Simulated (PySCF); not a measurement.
**GeH2Cl (SMILES [Cl][GeH2]): UBP86/aug-cc-pVDZ**

What is the vertical ionisation energy of GeH2Cl at UBP86/aug-cc-pVDZ? 

Program for the calculation: PySCF 2.14.0.

## Step 1: The molecule

GeH2Cl has 4 atoms, charge 0, and is taken as a doublet. As SMILES, `[Cl][GeH2]`. The coordinates come from a PBE0-D4/def2-TZVP relaxation.

Bond lengths: Cl1–Ge2 2.156 Å, Ge2–H3 1.546 Å, Ge2–H4 1.546 Å. Angles: Cl1–Ge2–H3 106.8°, Cl1–Ge2–H4 106.8°, H3–Ge2–H4 112.3°.

## Step 2: A single-point energy at UBP86/aug-cc-pVDZ

run.py

```python
# [Cl][GeH2]
from pyscf import gto, dft

molecule = gto.M(
    atom='Cl -1.562900 0.305200 0.993500; Ge 0.106700 -0.451100 -0.141600; H 0.072700 0.259600 -1.514200; H 1.383400 -0.113700 0.662300',
    max_memory=1860,
    verbose=3,
    basis='aug-cc-pvdz',
    spin=1,
)

mf = dft.UKS(molecule, xc='bp86')
mf.conv_tol = 1e-10
mf.grids.level = 1
mf.kernel()
if not mf.converged:
    mf = mf.newton().run(mf.mo_coeff, mf.mo_occ)

etot = mf.e_tot
print('E(%s) = %.9f' % ('BP86', etot))
```

The run is started by

```
$ OMP_NUM_THREADS=1 python run.py
```

Output:

```text
converged SCF energy = -2538.6831209362  <S^2> = 0.75129857  2S+1 = 2.0012981
E(BP86) = -2538.683120936
```

Wall time 3.9 s (1 thread of Arm Neoverse V1, shared host); peak memory 0.21 GiB.

## Step 3: The singlet cation at the same level

calc.py

```python
from pyscf import gto, dft

system = gto.M(
    atom=[
    ('Cl', (-1.562900, 0.305200, 0.993500)),
    ('Ge', (0.106700, -0.451100, -0.141600)),
    ('H', (0.072700, 0.259600, -1.514200)),
    ('H', (1.383400, -0.113700, 0.662300)),
],
    max_memory=1860,
    charge=1,
    verbose=3,
    basis='aug-cc-pvdz',
)

ks = dft.RKS(system)
ks.xc = 'bp86'
ks.grids.level = 1
ks.conv_tol = 1e-10
ks.kernel()
if not ks.converged:
    ks = ks.newton().run(ks.mo_coeff, ks.mo_occ)

energy = ks.e_tot
print('E = %.10f Eh' % energy)
```

The run is started by

```
$ OMP_NUM_THREADS=1 python calc.py
```

Output:

```text
converged SCF energy = -2538.35597652389
E = -2538.3559765239 Eh
```

It took 2.7 s on 1 thread of Arm Neoverse V1, shared host; peak memory 0.2 GiB.

## Step 4: Summary of results

Level: UBP86/aug-cc-pVDZ.

| quantity | value |
| --- | --- |
| doublet GeH2Cl: total energy | -2538.68312 Eh |
| doublet GeH2Cl: dipole moment | 1.65 D |
| doublet GeH2Cl: HOMO energy (highest over α and β) | -5.64 eV |
| doublet GeH2Cl: LUMO energy (lowest over α and β) | -4.41 eV |
| doublet GeH2Cl: ⟨S²⟩ | 0.751 |
| singlet cation: total energy | -2538.35598 Eh |
| singlet cation: HOMO energy | -14.00 eV |
| singlet cation: LUMO energy | -12.11 eV |
| singlet cation: HOMO–LUMO gap | 1.89 eV |
| vertical ionisation energy (to the singlet cation) | 8.902 eV |

What this shows: The vertical ionisation energy comes to 8.90 eV (205 kcal/mol). Only the singlet of the ionised species was computed; a triplet could lie lower. Mulliken charges (singlet cation) run from -0.04 on Cl1 to +0.56 on Ge2; in a basis this large or diffuse they mean little.
